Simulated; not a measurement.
# YbTl3 (Pm-3m): the equilibrium volume, part 2 of 3

At what volume is YbTl3 (Pm-3m) free of pressure? The start comes from a prototype table, not from a measured structure.

DFT r²SCAN, scalar-relativistic, plane waves, PAW. Earlier steps stand in the parts before.

## (3) Relaxing cell and atoms

Input file input.yaml:

```yaml
crystal:
  lattice:
    - [4.6283261, 0.0, 0.0]
    - [0.0, 4.6283261, 0.0]
    - [0.0, 0.0, 4.6283261]
  atoms:
    - { symbol: Yb, position: [0.0, 0.0, 0.0] }
    - { symbol: Tl, position: [0.0, 0.5, 0.5] }
    - { symbol: Tl, position: [0.5, 0.5, 0.0] }
    - { symbol: Tl, position: [0.5, 0.0, 0.5] }
basis:
  ecutwfc: 500
kpoints:
  mp_grid: { grid: [8, 8, 8] }
hamiltonian:
  xc: r2scan
scf:
  occupations: { method: gaussian, width: 0.05 }
output:
  forces: true
  stress: true
  eigenvalues: true
  write_density: true
  write_potential: true
  elf: true
  volumetric_format: npy
relax:
  adjacent_minimum: "off"
  f_tol: 0.005
  max_steps: 80
  cell: { stress_tol: 0.05 }
```

Run with:

```console
> dft run input.yaml --threads 8 --pin off --max-ram 14336MiB --backend cpu --events-out ev --progress --plain --runs-dir out
```

What it wrote:

```text
Warning: RAYON_NUM_THREADS=8 ignored (pool sized by the plan → 8); use --threads N
Engine: dft, aarch64-unknown-linux-gnu
Pseudopotentials: kind: paw
Pseudopotential: Yb, paw, valence charge 24, recommended cutoff 500 eV (meta_gga), Yb.paw
Pseudopotential: Tl, paw, valence charge 13, recommended cutoff 500 eV (meta_gga), Tl.paw
Functional definition: r2SCAN
  parameter k0 = 0.174
  parameter k1 = 0.065
  parameter a1 = 4.9479
  exchange = r2scan_x(k0 = k0, k1 = k1, a1 = a1)
  correlation = r2scan_c
Crystal: 4 atoms, lattice volume = 99.145 Å³
Basis set: ecut = 500 eV, 2517 PW (Γ), exchange–correlation on 144×144×144 points (64 copies of the dense FFT grid, shifted against one another)
Bands: 38, of which v1, the nominal top of the filled ones, is band 32 counted from 1 (31 counted from 0)
Symmetry: 48 space group operations
Space group: Pm-3m (ITA 221), of the structure as read, at distance tolerance 4.6e-5 Å
k-points: 35 of 512
Non-local potential: Yb, projectors of the file, l = 0: 3, l = 1: 2, l = 2: 2, l = 3: 3
Non-local potential: Tl, projectors of the file, l = 0: 2, l = 1: 2, l = 2: 2, l = 3: 1
PAW form: soft (Blöchl's): semilocal exchange-correlation on the pseudo side does not see the compensation charge
PAW frozen core: Yb, regenerated for the run's functional (the file was generated under x = pbe(κ = 0.804, μ = 0.2195149727645171), c = pbe(β = 0.06672455060314922))
PAW frozen core: Tl, regenerated for the run's functional (the file was generated under x = pbe(κ = 0.804, μ = 0.2195149727645171), c = pbe(β = 0.06672455060314922))
PAW one-centre angular grid: Yb, 2702 points (default); XC on 160 Gauss nodes
PAW one-centre angular grid: Tl, 590 points (default); XC on 160 Gauss nodes
Initial density: superposition of atomic densities (neutral atoms: chi_scale 0, normalization atom), corrected by the library's trained network
Initial wavefunctions: pseudopotential atomic-orbital guess
Functional: x = r2scan, c = r2scan; τ floored in thin density (d = 2e-4 eV/Å³)
SCF iter   1: F=—  HF=-48182.690327 eV  |F-HF|=—  |Δ(HF+E_count)|=         —  Δρ=2.69e-2  dr2=6.69e-1  dr2_τ=3.65e-2  ethr=1.77e-3  ⟨swp⟩=7.0  Hψ=5426  notcnv=0  defer=5
preconditioner: auto → Kerker (q_TF=auto, 2.530 Å⁻¹)  [metal: Δε(μ)=0.065 eV  Ē_g=12.683 eV  σ=0.050 eV  W_gap=0.47  n_scr=26 (ndim 8)  ℏωp=29.1 eV  f_vac=0.000  D(μ)=1.77/eV (n_scr^D=6)]
SCF iter   2: F=—  HF=-48184.558109 eV  |F-HF|=—  |Δ(HF+E_count)|=    1.87e0  Δρ=2.38e-1  dr2=5.45e1  dr2_τ=2.39e-2  ethr=1.06e-3  ⟨swp⟩=4.8  Hψ=3226  notcnv=0  defer=120  recentre
SCF iter   3: F=—  HF=-48182.699989 eV  |F-HF|=—  |Δ(HF+E_count)|=    1.86e0  Δρ=2.26e-2  dr2=4.76e-1  dr2_τ=4.09e-3  ethr=1.06e-3  ⟨swp⟩=3.8  Hψ=3423  notcnv=0  defer=40
SCF iter   4: F=—  HF=-48182.637373 eV  |F-HF|=—  |Δ(HF+E_count)|=   6.26e-2  Δρ=1.23e-2  dr2=1.53e-1  dr2_τ=4.38e-4  ethr=7.55e-4  ⟨swp⟩=1.9  Hψ=1758  notcnv=0  defer=54
SCF iter   5: F=—  HF=-48182.625019 eV  |F-HF|=—  |Δ(HF+E_count)|=   1.24e-2  Δρ=7.93e-3  dr2=6.40e-2  dr2_τ=2.30e-4  ethr=2.43e-4  ⟨swp⟩=1.7  Hψ=1331  notcnv=0  defer=62
SCF iter   6: F=—  HF=-48182.618541 eV  |F-HF|=—  |Δ(HF+E_count)|=   6.48e-3  Δρ=4.63e-3  dr2=1.90e-2  dr2_τ=2.27e-5  ethr=1.02e-4  ⟨swp⟩=2.3  Hψ=1688  notcnv=0  defer=62
SCF iter   7: F=—  HF=-48182.618548 eV  |F-HF|=—  |Δ(HF+E_count)|=   6.55e-6  Δρ=2.31e-3  dr2=5.51e-3  dr2_τ=2.12e-5  ethr=3.02e-5  ⟨swp⟩=1.3  Hψ=1629  notcnv=0  defer=59
SCF iter   8: F=—  HF=-48182.618527 eV  |F-HF|=—  |Δ(HF+E_count)|=   2.11e-5  Δρ=1.88e-3  dr2=3.61e-3  dr2_τ=1.19e-6  ethr=8.74e-6  ⟨swp⟩=1.0  Hψ=1270  notcnv=0  defer=59
SCF iter   9: F=—  HF=-48182.618266 eV  |F-HF|=—  |Δ(HF+E_count)|=   2.60e-4  Δρ=3.80e-4  dr2=1.69e-4  dr2_τ=1.01e-7  ethr=5.73e-6  ⟨swp⟩=1.1  Hψ=1276  notcnv=0  defer=59
SCF iter  10: F=—  HF=-48182.618264 eV  |F-HF|=—  |Δ(HF+E_count)|=   1.75e-6  Δρ=4.27e-4  dr2=1.83e-4  dr2_τ=6.68e-8  ethr=2.68e-7  ⟨swp⟩=2.0  Hψ=1523  notcnv=0  defer=59
SCF iter  11: F=—  HF=-48182.618250 eV  |F-HF|=—  |Δ(HF+E_count)|=   1.49e-5  Δρ=5.83e-5  dr2=2.93e-6  dr2_τ=7.16e-9  ethr=2.68e-7  ⟨swp⟩=1.1  Hψ=1275  notcnv=0  defer=59
SCF iter  12: F=—  HF=-48182.618240 eV  |F-HF|=—  |Δ(HF+E_count)|=   9.36e-6  Δρ=1.16e-5  dr2=1.61e-7  dr2_τ=7.93e-10  ethr=4.65e-9  ⟨swp⟩=2.0  Hψ=1549  notcnv=0  defer=59
SCF iter  13: F=-48182.618240 eV  HF=-48182.618240 eV  |F-HF|=2.20e-8  |Δ(HF+E_count)|=   1.98e-9  Δρ=3.49e-6  dr2=1.29e-8  dr2_τ=2.15e-10  ethr=1.59e-10  ⟨swp⟩=13.2  Hψ=10126  notcnv=0
SCF 1 converged in 13 iterations: F = -48182.618240 eV  dr2 = 1.29e-8
relax step   1: F+E_penalty+E_count = -48182.61824017 eV  Δ(F+E_penalty+E_count) = +0.000e0 eV  max|allowed force component| = 2.661e-28 eV/Å  Δτ_max = 0.0000 Å  P = +4.452 GPa  Ω = 99.145 Å³  (13 SCF iters, dr2 threshold 1.00e-7 eV, accepted)
Crystal: 4 atoms, lattice volume = 110.549 Å³
Basis set: ecut = 500 eV, 2801 PW (Γ), exchange–correlation on 144×144×144 points (64 copies of the dense FFT grid, shifted against one another)
Initial density: handed on by an earlier stage of this run
Initial wavefunctions: those handed on with the density
iter 1 solved again at ethr=3.16e-4 eV; its pass at ethr=3.10e-3 eV (dr2=1.99e-1 eV) is discarded
SCF iter   1: F=—  HF=-48181.784743 eV  |F-HF|=—  |Δ(HF+E_count)|=         —  Δρ=1.47e-2  dr2=1.93e-1  dr2_τ=4.00e-1  ethr=3.16e-4  ⟨swp⟩=2.0  Hψ=8539  notcnv=0
preconditioner: auto → Kerker (q_TF=auto, 2.484 Å⁻¹)  [metal: Δε(μ)=0.032 eV  Ē_g=12.220 eV  σ=0.050 eV  W_gap=0.33  n_scr=26 (ndim 8)  ℏωp=27.6 eV  f_vac=0.000  D(μ)=2.42/eV (n_scr^D=18)]
SCF iter   2: F=—  HF=-48183.305161 eV  |F-HF|=—  |Δ(HF+E_count)|=    1.52e0  Δρ=1.23e-1  dr2=1.71e1  dr2_τ=5.62e-3  ethr=3.07e-4  ⟨swp⟩=4.1  Hψ=3728  notcnv=0  recentre
SCF iter   3: F=—  HF=-48182.734964 eV  |F-HF|=—  |Δ(HF+E_count)|=   5.70e-1  Δρ=6.21e-3  dr2=4.57e-2  dr2_τ=9.07e-4  ethr=3.07e-4  ⟨swp⟩=3.5  Hψ=3352  notcnv=0  defer=51
SCF iter   4: F=—  HF=-48182.727851 eV  |F-HF|=—  |Δ(HF+E_count)|=   7.11e-3  Δρ=2.99e-3  dr2=3.18e-2  dr2_τ=6.13e-4  ethr=7.26e-5  ⟨swp⟩=2.6  Hψ=2144  notcnv=0  defer=52
SCF iter   5: F=—  HF=-48182.725852 eV  |F-HF|=—  |Δ(HF+E_count)|=   2.00e-3  Δρ=2.39e-3  dr2=1.69e-2  dr2_τ=2.45e-4  ethr=5.05e-5  ⟨swp⟩=1.6  Hψ=1371  notcnv=0  defer=52
SCF iter   6: F=—  HF=-48182.722944 eV  |F-HF|=—  |Δ(HF+E_count)|=   2.91e-3  Δρ=2.05e-3  dr2=5.31e-3  dr2_τ=1.95e-4  ethr=2.68e-5  ⟨swp⟩=2.5  Hψ=1956  notcnv=0  defer=52
SCF iter   7: F=—  HF=-48182.722701 eV  |F-HF|=—  |Δ(HF+E_count)|=   2.43e-4  Δρ=1.56e-3  dr2=3.10e-3  dr2_τ=1.59e-5  ethr=8.43e-6  ⟨swp⟩=2.5  Hψ=2198  notcnv=0  defer=52
SCF iter   8: F=—  HF=-48182.722957 eV  |F-HF|=—  |Δ(HF+E_count)|=   2.56e-4  Δρ=2.37e-3  dr2=6.77e-3  dr2_τ=1.81e-6  ethr=4.92e-6  ⟨swp⟩=1.5  Hψ=1464  notcnv=0  defer=52  recentre
SCF iter   9: F=—  HF=-48182.722705 eV  |F-HF|=—  |Δ(HF+E_count)|=   2.51e-4  Δρ=1.72e-3  dr2=3.57e-3  dr2_τ=1.18e-6  ethr=4.92e-6  ⟨swp⟩=1.1  Hψ=1304  notcnv=0  defer=52
SCF iter  10: F=—  HF=-48182.722530 eV  |F-HF|=—  |Δ(HF+E_count)|=   1.76e-4  Δρ=5.59e-4  dr2=4.29e-4  dr2_τ=4.99e-6  ethr=4.92e-6  ⟨swp⟩=2.3  Hψ=1826  notcnv=0  defer=52
SCF iter  11: F=—  HF=-48182.722428 eV  |F-HF|=—  |Δ(HF+E_count)|=   1.01e-4  Δρ=9.82e-5  dr2=5.86e-6  dr2_τ=4.01e-7  ethr=6.80e-7  ⟨swp⟩=2.1  Hψ=2183  notcnv=0  defer=52
SCF iter  12: F=—  HF=-48182.722437 eV  |F-HF|=—  |Δ(HF+E_count)|=   8.54e-6  Δρ=3.32e-5  dr2=2.06e-6  dr2_τ=9.15e-8  ethr=9.30e-9  ⟨swp⟩=3.0  Hψ=3171  notcnv=0  defer=54
SCF iter  13: F=-48182.722437 eV  HF=-48182.722437 eV  |F-HF|=3.06e-8  |Δ(HF+E_count)|=   5.79e-7  Δρ=1.15e-5  dr2=1.01e-7  dr2_τ=2.08e-8  ethr=6.35e-10  ⟨swp⟩=16.1  Hψ=14236  notcnv=0
SCF 2 converged in 13 iterations: F = -48182.722437 eV  dr2 = 1.01e-7
relax step   2: F+E_penalty+E_count = -48182.72243738 eV  Δ(F+E_penalty+E_count) = -1.042e-1 eV  max|allowed force component| = 7.928e-29 eV/Å  Δτ_max = 0.0000 Å  P = -0.916 GPa  Ω = 110.549 Å³  energy of the carried Pulay correction = -6.841e-4 eV  (13 SCF iters, dr2 threshold 4.00e-7 eV, accepted)
Crystal: 4 atoms, lattice volume = 108.421 Å³
Basis set: ecut = 500 eV, 2777 PW (Γ), exchange–correlation on 144×144×144 points (64 copies of the dense FFT grid, shifted against one another)
iter 1 solved again at ethr=6.55e-6 eV; its pass at ethr=3.10e-3 eV (dr2=4.13e-3 eV) is discarded
SCF iter   1: F=—  HF=-48182.698718 eV  |F-HF|=—  |Δ(HF+E_count)|=         —  Δρ=2.21e-3  dr2=4.04e-3  dr2_τ=1.19e-2  ethr=6.55e-6  ⟨swp⟩=2.9  Hψ=7687  notcnv=0
preconditioner: auto → Resta (q_TF=auto, 2.492 Å⁻¹)  ε∞=6.2  [insulator: Δε(μ)=0.066 eV  Ē_g=12.163 eV  σ=0.050 eV  W_gap=0.61  n_scr=26 (ndim 8)  ℏωp=27.9 eV  f_vac=0.000  D(μ)=2.18/eV (n_scr^D=18)  ε∞_Penn≈6.2]
SCF iter   2: F=—  HF=-48182.737128 eV  |F-HF|=—  |Δ(HF+E_count)|=   3.84e-2  Δρ=7.61e-3  dr2=6.58e-2  dr2_τ=9.70e-5  ethr=6.41e-6  ⟨swp⟩=3.0  Hψ=3462  notcnv=0  recentre
SCF iter   3: F=—  HF=-48182.730026 eV  |F-HF|=—  |Δ(HF+E_count)|=   7.10e-3  Δρ=5.75e-4  dr2=9.65e-4  dr2_τ=8.39e-6  ethr=6.41e-6  ⟨swp⟩=3.0  Hψ=3063  notcnv=0  defer=4
SCF iter   4: F=—  HF=-48182.729824 eV  |F-HF|=—  |Δ(HF+E_count)|=   2.02e-4  Δρ=4.76e-4  dr2=4.62e-4  dr2_τ=6.72e-6  ethr=1.53e-6  ⟨swp⟩=2.3  Hψ=2311  notcnv=0  defer=4
SCF iter   5: F=—  HF=-48182.729826 eV  |F-HF|=—  |Δ(HF+E_count)|=   2.53e-6  Δρ=6.58e-4  dr2=4.68e-4  dr2_τ=1.65e-6  ethr=7.34e-7  ⟨swp⟩=2.1  Hψ=1632  notcnv=0  defer=4
SCF iter   6: F=—  HF=-48182.729808 eV  |F-HF|=—  |Δ(HF+E_count)|=   1.88e-5  Δρ=4.04e-4  dr2=2.07e-4  dr2_τ=2.44e-6  ethr=7.34e-7  ⟨swp⟩=1.3  Hψ=1280  notcnv=0  defer=4
SCF iter   7: F=—  HF=-48182.729803 eV  |F-HF|=—  |Δ(HF+E_count)|=   4.50e-6  Δρ=1.80e-4  dr2=5.03e-5  dr2_τ=7.81e-7  ethr=3.29e-7  ⟨swp⟩=1.8  Hψ=1584  notcnv=0  defer=4
SCF iter   8: F=—  HF=-48182.729804 eV  |F-HF|=—  |Δ(HF+E_count)|=   8.88e-7  Δρ=2.25e-4  dr2=6.89e-5  dr2_τ=3.46e-7  ethr=7.98e-8  ⟨swp⟩=1.8  Hψ=1992  notcnv=0  defer=4
SCF iter   9: F=—  HF=-48182.729799 eV  |F-HF|=—  |Δ(HF+E_count)|=   5.12e-6  Δρ=7.84e-5  dr2=8.38e-6  dr2_τ=5.88e-8  ethr=7.98e-8  ⟨swp⟩=1.1  Hψ=1291  notcnv=0  defer=4
SCF iter  10: F=-48182.729799 eV  HF=-48182.729799 eV  |F-HF|=2.59e-8  |Δ(HF+E_count)|=   2.93e-7  Δρ=8.80e-6  dr2=5.29e-8  dr2_τ=1.00e-8  ethr=6.35e-10  ⟨swp⟩=15.5  Hψ=14135  notcnv=0
SCF 3 converged in 10 iterations: F = -48182.729799 eV  dr2 = 5.29e-8
relax step   3: F+E_penalty+E_count = -48182.72979867 eV  Δ(F+E_penalty+E_count) = -7.361e-3 eV  max|allowed force component| = 9.269e-30 eV/Å  Δτ_max = 0.0000 Å  P = -0.159 GPa  Ω = 108.421 Å³  energy of the carried Pulay correction = -5.621e-4 eV  (10 SCF iters, dr2 threshold 4.00e-7 eV, accepted)
[... 13 lines left out ...]
relax step   4: F+E_penalty+E_count = -48182.73002918 eV  Δ(F+E_penalty+E_count) = -2.305e-4 eV  max|allowed force component| = 2.018e-29 eV/Å  Δτ_max = 0.0000 Å  P = -0.007 GPa  Ω = 108.021 Å³  energy of the carried Pulay correction = -5.389e-4 eV  (9 SCF iters, dr2 threshold 6.33e-8 eV, accepted)
Initial wavefunctions: pseudopotential atomic-orbital guess (no wavefunctions were taken with the density)
iter 1 solved again at ethr=1.43e-8 eV; its pass at ethr=3.10e-3 eV (dr2=8.99e-6 eV) is discarded
SCF iter   1: F=—  HF=-48182.730858 eV  |F-HF|=—  |Δ(HF+E_count)|=         —  Δρ=6.96e-5  dr2=5.16e-7  dr2_τ=4.58e-6  ethr=1.43e-8  ⟨swp⟩=5.1  Hψ=10887  notcnv=0
preconditioner: auto → Resta (q_TF=auto, 2.494 Å⁻¹)  ε∞=6.2  [insulator: Δε(μ)=0.075 eV  Ē_g=12.188 eV  σ=0.050 eV  W_gap=0.66  n_scr=26 (ndim 8)  ℏωp=27.9 eV  f_vac=0.000  D(μ)=2.15/eV (n_scr^D=18)  ε∞_Penn≈6.2]
SCF iter   2: F=—  HF=-48182.730878 eV  |F-HF|=—  |Δ(HF+E_count)|=   1.95e-5  Δρ=1.35e-4  dr2=1.81e-5  dr2_τ=3.31e-7  ethr=8.19e-10  ⟨swp⟩=3.0  Hψ=2850  notcnv=0
SCF iter   3: F=—  HF=-48182.730879 eV  |F-HF|=—  |Δ(HF+E_count)|=   1.53e-6  Δρ=9.21e-5  dr2=7.68e-6  dr2_τ=2.60e-7  ethr=8.19e-10  ⟨swp⟩=3.0  Hψ=2715  notcnv=0
SCF iter   4: F=—  HF=-48182.730883 eV  |F-HF|=—  |Δ(HF+E_count)|=   3.69e-6  Δρ=3.84e-5  dr2=1.30e-6  dr2_τ=3.73e-8  ethr=8.19e-10  ⟨swp⟩=2.1  Hψ=2418  notcnv=0
SCF iter   5: F=—  HF=-48182.730884 eV  |F-HF|=—  |Δ(HF+E_count)|=   6.71e-7  Δρ=1.42e-5  dr2=1.92e-7  dr2_τ=2.70e-9  ethr=8.19e-10  ⟨swp⟩=2.0  Hψ=1651  notcnv=0
SCF iter   6: F=—  HF=-48182.730884 eV  |F-HF|=—  |Δ(HF+E_count)|=   3.88e-8  Δρ=2.59e-6  dr2=6.59e-9  dr2_τ=1.10e-10  ethr=3.05e-10  ⟨swp⟩=1.1  Hψ=1334  notcnv=0
SCF iter   7: F=—  HF=-48182.730884 eV  |F-HF|=—  |Δ(HF+E_count)|=  8.80e-10  Δρ=4.48e-7  dr2=2.39e-10  dr2_τ=6.97e-12  ethr=1.05e-11  ⟨swp⟩=2.0  Hψ=2415  notcnv=0
SCF iter   8: F=—  HF=-48182.730884 eV  |F-HF|=—  |Δ(HF+E_count)|=  5.53e-10  Δρ=2.47e-7  dr2=7.11e-11  dr2_τ=7.87e-13  ethr=1.00e-12  ⟨swp⟩=2.2  Hψ=2448  notcnv=0
SCF iter   9: F=—  HF=-48182.730884 eV  |F-HF|=—  |Δ(HF+E_count)|=  1.16e-10  Δρ=3.74e-8  dr2=2.20e-12  dr2_τ=2.57e-13  ethr=1.00e-12  ⟨swp⟩=7.7  Hψ=8100  notcnv=0
SCF iter  10: F=-48182.730884 eV  HF=-48182.730884 eV  |F-HF|=0.00e0  |Δ(HF+E_count)|=  5.82e-11  Δρ=9.85e-9  dr2=7.68e-14  dr2_τ=1.64e-15  ethr=1.00e-12  ⟨swp⟩=6.6  Hψ=6767  notcnv=0
SCF 5 converged in 10 iterations: F = -48182.730884 eV  dr2 = 7.68e-14
relax step   5: F+E_penalty+E_count = -48182.73088367 eV  Δ(F+E_penalty+E_count) = -8.545e-4 eV  max|allowed force component| = 1.154e-29 eV/Å  Δτ_max = 0.0000 Å  P = +0.006 GPa  Ω = 108.021 Å³  stress off target by 5.65e-3 GPa  SCF on the basis re-selected at this cell (its energy is not comparable with the rows above)  (10 SCF iters)
basis re-selected at this cell: Δ(F+E_penalty+E_count) = -8.545e-4 eV, ΔP = +0.012 GPa vs the last step (what re-selecting the basis moved, of the pressure what is left beyond the Pulay correction that the steps carried, after the strain that the cell walked since its last selection, with what the two solves' SCF thresholds leave and, on support functions, any second-order correction that the steps lacked; it is no measure of the basis error at this ecutwfc). This SCF's stress stands 5.65e-3 GPa from its target on what of the cell is left free (relax.cell.stress_tol is 5.00e-2 GPa) and its largest allowed force component is 1.15e-29 eV/Å (relax.f_tol is 5.00e-3 eV/Å): within both
SCF converged after 10 iterations
Free energy (F): -48182.730884 eV
Harris-Foulkes:  -48182.730884 eV  (|F-HF|=0.00e0)
Internal energy: -48182.728194 eV  (E = F + TS)
E sigma→0 (E₀):  -48182.729539 eV
Entropy (-TS):   -0.002689 eV (-0.672 meV/atom)
Fermi energy:    11.990350 eV
--- Per-component energies (eV) ---
  E_band       = 87.993425
  E_kinetic    = 1362.887482
  E_local      = -8802.359189  (includes V_loc(G=0)·N_el)
  E_nonlocal   = 1495.531328
  E_hartree    = 3702.852849
  E_xc         = -816.001462
  E_vxc        = -699.758517  (∫ρ·V_xc dr)
  E_paw        = -37942.727382  (= ΣΔE_a)
  E_vpaw       = -724.689333  (= ΣTr[D̂ρ^β])
  E_aug_tail   = 0.000053  (compensation charges beyond the density's cutoff)
  E_vtau       = 50.675921  (kinetic-family band-sum trace: ∫τ·v_τ [+ j·A + Jᵃ·Aᵃ] dr)
  E_ewald      = -7186.880364
  E_core_change = 3.968489  (= ΣΔE_core)
  E_smearing   = -0.002689  (= −TS)
  E_closure    = 0.000000  (closes the sum)
  Σ components = -48182.730884   (vs F -48182.730884, Δ=0.00e0)
--- Forces (eV/Å), atoms counted from 1 ---
  atom   1  Yb     0.00000000    -0.00000000    -0.00000000
  atom   2  Tl    -0.00000000     0.00000000    -0.00000000
  atom   3  Tl     0.00000000     0.00000000     0.00000000
  atom   4  Tl    -0.00000000     0.00000000    -0.00000000
  max |Σ_I F_I| component: 1.28e-29 eV/Å
--- Stress (GPa, compression-positive) ---
        0.005647       0.000000       0.000000
       -0.000000       0.005647       0.000000
        0.000000       0.000000       0.005647
  P = ⅓ Tr σ = 0.0056 GPa (0.056 kbar)
--- Band table (eV; the first three rows and the last of 35) ---
  k-point 0: bands = ["-41.2291", "-12.9933", "-12.9933", "-12.9933", "-0.4816", "-0.4759", "-0.4759", "-0.4759", "-0.2547", "-0.2547", "0.0533", "0.0533", "0.0533", "0.2408", "0.2408", "0.4509", "0.5222", "0.5222", "0.5222", "1.7726", "8.0146", "8.0146", "10.5879", "10.5879", "10.5879", "11.5904", "11.5904", "11.5904", "11.5976", "11.7057", "11.7057", "11.7057", "15.3157", "15.8967", "15.8967", "15.8967", "16.0668", "16.0668"]
  k-point 1: bands = ["-41.2291", "-12.9961", "-12.9934", "-12.9934", "-0.4678", "-0.4555", "-0.4456", "-0.4456", "-0.2448", "-0.2278", "0.0448", "0.0556", "0.0556", "0.2209", "0.2413", "0.4314", "0.4788", "0.4788", "0.5222", "1.8955", "7.3495", "8.0658", "10.6737", "10.6737", "11.0805", "11.5924", "11.5924", "11.5939", "11.5979", "11.7035", "11.7035", "11.7463", "14.6154", "15.1353", "15.1353", "15.6732", "15.8915", "16.1849"]
  k-point 2: bands = ["-41.2291", "-13.0030", "-12.9937", "-12.9937", "-0.4469", "-0.3847", "-0.3579", "-0.3579", "-0.2196", "-0.1544", "0.0230", "0.0599", "0.0599", "0.1621", "0.2413", "0.3616", "0.3616", "0.3770", "0.5223", "2.2627", "6.1431", "8.2048", "10.8955", "10.8955", "11.5368", "11.5967", "11.5967", "11.5987", "11.6076", "11.6918", "11.6918", "12.1457", "13.3360", "14.4660", "14.4660", "15.8789", "15.9865", "17.1434"]
  k-point 34: bands = ["-41.2288", "-13.0046", "-13.0046", "-13.0046", "-0.3565", "-0.3368", "-0.3368", "-0.3368", "-0.1721", "-0.1721", "-0.1721", "0.1018", "0.1018", "0.1018", "0.1426", "0.1426", "0.4565", "0.4565", "0.4565", "6.0521", "6.0521", "6.0521", "8.8192", "9.7391", "9.7391", "9.7391", "11.6167", "11.6167", "11.6167", "11.6281", "11.6281", "11.6281", "11.6356", "14.1561", "16.7609", "16.7609", "17.5754", "17.5754"]
--- Relaxed structure (4 steps of the walk, 4 accepted, 1 SCFs on fresh bases) ---
  F+E_penalty+E_count = -48182.73088367 eV   max|allowed force component| = 1.154e-29 eV/Å   (the final SCF, on the basis selected at the relaxed cell)
  cell:  # Å, volume = 108.0210 Å³
    - [4.762511383392944, 1.2679038800549302e-33, -7.5432256155166735e-34]
    - [7.5432256155166735e-34, 4.762511383392944, 6.419766481290786e-35]
    - [-3.691365726742202e-34, -1.2839532962581572e-34, 4.762511383392944]
  atoms:
    - { symbol: Yb, position: [-6.241770467694398e-35, -1.3870601039367665e-35, 5.201475389749275e-36] }
    - { symbol: Tl, position: [4.854710363724673e-35, 0.5, 0.5] }
    - { symbol: Tl, position: [0.5, 0.5, 5.20147538974928e-36] }
    - { symbol: Tl, position: [0.5, -1.3870601039310888e-35, 0.5] }
```

Wall time 23 s (8 threads of Arm Neoverse V1, shared host); peak memory 0.86 GiB.

The steps of the relaxation:

```csv
step,energy from step 1 (meV/atom),largest force component (eV/Å),pressure (GPa),volume (Å³/atom)
1,0.0,0.000,4.45,24.786
2,-26.0,0.000,-0.92,27.637
3,-27.9,0.000,-0.16,27.105
4,-27.9,0.000,-0.01,27.005
5,-28.2,0.000,0.01,27.005
```

Step 1 is the start. Step 5 repeats the geometry before it on a plane-wave basis chosen anew for the final cell, which shifts the energy by -0.2 meV/atom. The run keeps the 48 symmetry operations that it found, so it can't reach a distortion that breaks them.

Result: volume 27.005 Å³/atom, pressure 0.01 GPa, metallic.

[end of part 2 of 3]
